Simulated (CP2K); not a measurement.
# CH2BrClO2Si (SMILES O=C(O)[SiH](Cl)Br), step by step

Wanted: a geometry optimisation (GFN2-xTB), then molecular dynamics (GFN2-xTB) of CH2BrClO2Si. 

The calculation is run with CP2K 2026.2.

2 further runs of the same task are left out: 1 that didn't finish, 1 set aside as unsound or not needed.

## Step 1: The molecule

The species is CH2BrClO2Si (8 atoms), meant as a singlet with charge 0. As SMILES, `O=C(O)[SiH](Cl)Br`. The shape comes from a force field and isn't a relaxed structure. This is one conformer, not always the lowest. The run starts from this shape.

Bond lengths: O1–C2 1.264 Å, C2–O3 1.335 Å, C2–Si4 1.833 Å, Si4–Cl5 2.061 Å, Si4–Br6 2.244 Å, O3–H7 1.028 Å, Si4–H8 1.517 Å. Angles: O1–C2–O3 118.4°, O1–C2–Si4 123.5°, O3–C2–Si4 118.1°, C2–Si4–Cl5 113.5°, C2–Si4–Br6 112.2°, Cl5–Si4–Br6 108.5°, C2–O3–H7 106.7°, C2–Si4–H8 112.8°, Cl5–Si4–H8 103.7°, Br6–Si4–H8 105.5°.

## Step 2: A geometry optimisation at GFN2-xTB (run 1)

Input file molecule.xyz:

```xyz
8

O      0.515100    -1.676400     0.915300
C      0.563600    -0.545100     0.354000
O      1.749000     0.058600     0.244900
Si    -0.903900     0.297300    -0.350800
Cl    -0.746100     0.667800    -2.372000
Br    -1.354300     2.231400     0.694000
H      2.437900    -0.559600     0.692800
H     -2.169100    -0.531200    -0.233900
```

Input file gas.inp:

```
&GLOBAL
 PROJECT_NAME gas
 RUN_TYPE GEO_OPT
 PRINT_LEVEL LOW
&END GLOBAL

&FORCE_EVAL
 METHOD Quickstep
 &DFT
  &QS
   METHOD XTB
   EPS_DEFAULT 1.0E-10
   &XTB
    GFN_TYPE TBLITE
    &TBLITE
     METHOD GFN2
    &END TBLITE
    CHECK_ATOMIC_CHARGES F
   &END XTB
  &END QS
  &POISSON
   PERIODIC NONE
   POISSON_SOLVER ANALYTIC
  &END POISSON
  &SCF
   SCF_GUESS ATOMIC
   EPS_SCF 1.0E-06
   MAX_SCF 150
   ADDED_MOS 2
   &DIAGONALIZATION
    ALGORITHM STANDARD
   &END DIAGONALIZATION
   &MIXING
    METHOD DIRECT_P_MIXING
    ALPHA 0.4
   &END MIXING
   &SMEAR ON
    METHOD FERMI_DIRAC
    ELECTRONIC_TEMPERATURE [K] 300
   &END SMEAR
  &END SCF
  &PRINT
   &MOMENTS
    PERIODIC F
    REFERENCE COM
    MAX_MOMENT 1
   &END MOMENTS
   &MULLIKEN OFF
   &END MULLIKEN
   &HIRSHFELD OFF
   &END HIRSHFELD
  &END PRINT
 &END DFT
 &SUBSYS
  &CELL
   ABC 20.6 19.9 19.3
   PERIODIC NONE
  &END CELL
  &TOPOLOGY
   COORD_FILE_NAME molecule.xyz
   COORD_FILE_FORMAT XYZ
   &CENTER_COORDINATES
   &END CENTER_COORDINATES
  &END TOPOLOGY
 &END SUBSYS
&END FORCE_EVAL

&MOTION
 &GEO_OPT
  OPTIMIZER BFGS
  MAX_ITER 100
  MAX_FORCE 4.5E-04
  RMS_FORCE 3.0E-04
 &END GEO_OPT
 &PRINT
  &TRAJECTORY
   &EACH
    GEO_OPT 1
   &END EACH
  &END TRAJECTORY
  &FORCES ON
   &EACH
    GEO_OPT 1
   &END EACH
  &END FORCES
  &RESTART OFF
  &END RESTART
  &RESTART_HISTORY OFF
  &END RESTART_HISTORY
 &END PRINT
&END MOTION
```

Launch:

```console
OMP_NUM_THREADS=1 cp2k.psmp -i gas.inp > gas.out 2>&1
```

Log:

```text
CP2K| version string:                                       CP2K version 2026.2
[...]
 GLOBAL| Method name                                                        CP2K
[...]
 GLOBAL| Run type                                                        GEO_OPT
[...]
                             - Atoms:                                          8
[...]
                             - Spherical basis functions:                     41
[...]
 Number of electrons:                                                         36
[...]
  *** SCF run converged in    28 steps ***
[...]
 ENERGY| Total FORCE_EVAL ( QS ) energy [hartree]            -21.726806957268359
[...]
 OPT| Step number                                                              0
[...]
 OPT| Total energy [hartree]                                      -21.7268069573
[...]
 OPT| Step number                                                             11
[...]
 OPT| Total energy [hartree]                                      -21.7414815520
[...]
 OPT| Step number                                                             12
[...]
 OPT| Total energy [hartree]                                      -21.7414826425
[...]
 ***                    GEOMETRY OPTIMIZATION COMPLETED                      ***
[...]
  *** SCF run converged in     1 steps ***
[...]
  Fermi energy:                                                -0.31817128499582
[...]
 TB_DIPOLE| Moment [Debye]         -0.30057660       0.74620997      -0.10595726
 TB_DIPOLE| Derivative [a.u.]       0.00000000       0.00000000       0.00000000
 ENERGY| Total FORCE_EVAL ( QS ) energy [hartree]            -21.741482642487650
[...]
```

Wall time 0.85 s (1 thread of Arm Neoverse V1, shared host).

Steps, from the record of the run:

```csv
step,energy from the first frame kept (eV),largest force (eV/Å)
1,0.0000,1.8883
2,-0.0672,0.5630
3,-0.0755,0.2403
4,-0.0801,0.1580
5,-0.0829,0.1349
6,-0.0876,0.0908
7,-0.0890,0.0715
8,-0.0904,0.0779
9,-0.0913,0.0587
10,-0.0917,0.0277
11,-0.0918,0.0156
12,-0.0919,0.0118
13,-0.0919,0.0118
```

After the run. Bond lengths: O1–C2 1.202 Å, C2–O3 1.333 Å, C2–Si4 1.922 Å, Si4–Cl5 2.003 Å, Si4–Br6 2.204 Å, O3–H7 0.973 Å, Si4–H8 1.448 Å. Angles: O1–C2–O3 123.4°, O1–C2–Si4 125.0°, O3–C2–Si4 111.6°, C2–Si4–Cl5 108.9°, C2–Si4–Br6 106.6°, Cl5–Si4–Br6 110.6°, C2–O3–H7 112.1°, C2–Si4–H8 110.2°, Cl5–Si4–H8 114.0°, Br6–Si4–H8 106.2°.

## Step 3: A short trajectory at GFN2-xTB (LANGEVIN dynamics) (run 2)

Input file molecule.xyz:

```xyz
8

O     10.648843     7.972247    11.300465
C     10.693131     9.041830    10.754101
O     11.817328     9.740754    10.601509
Si     9.185881     9.946615     9.977893
Cl     9.575863    10.323218     8.049210
Br     8.934675    11.827685    11.098170
H     12.585220     9.289846    10.993892
H      7.975966     9.180692    10.195811
```

Input file gas.inp:

```
&force_eval
 method QUICKSTEP
 &dft
  &qs
   method XTB
   eps_default 1.0E-10
   &xtb
    gfn_type TBLITE
    &tblite
     method GFN2
    &end tblite
    check_atomic_charges F
   &end xtb
  &end qs
  &poisson
   periodic NONE
   poisson_solver ANALYTIC
  &end poisson
  &scf
   scf_guess ATOMIC
   eps_scf 1.0E-06
   max_scf 150
   added_mos 2
   &diagonalization
    algorithm STANDARD
   &end diagonalization
   &mixing
    method DIRECT_P_MIXING
    alpha 0.4
   &end mixing
   &smear ON
    method FERMI_DIRAC
    electronic_temperature [K] 300
   &end smear
  &end scf
  &print
   &moments
    periodic F
    reference COM
    max_moment 1
   &end moments
   &mulliken OFF
   &end mulliken
   &hirshfeld OFF
   &end hirshfeld
  &end print
 &end dft
 &subsys
  &cell
   abc 20.6 19.9 19.3
   periodic NONE
  &end cell
  &topology
   coord_file_name molecule.xyz
   coord_file_format XYZ
   &center_coordinates
   &end center_coordinates
  &end topology
 &end subsys
&end force_eval

&motion
 &md
  ensemble LANGEVIN
  steps 50
  timestep 1
  temperature 500
  &langevin
   gamma 0.01
  &end langevin
 &end md
 &print
  &trajectory
   &each
    md 1
   &end each
  &end trajectory
  &forces ON
   &each
    md 1
   &end each
  &end forces
  &restart OFF
  &end restart
  &restart_history OFF
  &end restart_history
 &end print
&end motion

&global
 project gas
 run_type MD
 print_level LOW
 seed 8024
&end global
```

Launch:

```console
OMP_NUM_THREADS=1 cp2k.psmp gas.inp > gas.out
```

Log:

```text
CP2K| version string:                                       CP2K version 2026.2
[...]
 GLOBAL| Method name                                                        CP2K
[...]
 GLOBAL| Run type                                                             MD
[...]
                             - Atoms:                                          8
[...]
                             - Spherical basis functions:                     41
[...]
 Number of electrons:                                                         36
[...]
  *** SCF run converged in    27 steps ***
[...]
 ENERGY| Total FORCE_EVAL ( QS ) energy [hartree]            -21.741482642610396
[...]
 MD| Step number                                                               1
[...]
  *** SCF run converged in    16 steps ***
[...]
  Fermi energy:                                                -0.32309313822070
[...]
 TB_DIPOLE| Moment [Debye]         -0.17627292       0.62433836       0.16673866
 TB_DIPOLE| Derivative [a.u.]      -0.00008650       0.00027854      -0.00029310
 ENERGY| Total FORCE_EVAL ( QS ) energy [hartree]            -21.734321266800798
[...]
 MD| Temperature [K]                             619.665868           454.465608
[...]
```

Run time: 2.6 s. Hardware: 1 thread of Arm Neoverse V1, shared host.

Step by step:

```csv
step,potential energy change (eV),largest force (eV/Å),temperature (K)
0,0.0000,0.0118,500
3,0.1158,3.0207,365
6,0.1460,3.2930,392
9,0.1857,2.2154,377
12,0.2613,2.7078,387
15,0.3165,2.6296,347
18,0.3469,2.7415,301
21,0.3520,3.3715,285
24,0.3490,3.6209,300
27,0.2535,3.0580,454
30,0.1720,1.8834,579
33,0.1404,1.5992,629
36,0.1399,2.1264,593
39,0.1884,2.3389,509
42,0.1432,1.9440,538
45,0.2184,3.1141,467
48,0.1679,1.7266,682
50,0.1949,1.8373,620
```

## Step 4: Summary of results

| quantity | value |
| --- | --- |
| run 1, GFN2-xTB: total energy at the end | -21.74148 Eh |
| run 1, GFN2-xTB: dipole moment (from atomic charges alone) | 0.81 D |
| run 2, GFN2-xTB: potential energy of the last frame | -21.73432 Eh |

What this shows: The dipole (run 1, GFN2-xTB) comes from point charges on the atoms alone, without atomic dipoles, so it is partial. The optimisation (run 1, GFN2-xTB) took 12 steps and changed the energy by -0.399 eV. The run spans only 50 fs, so it is not equilibrated: the temperature averages 551 K over its second half, against 500 K at the start.
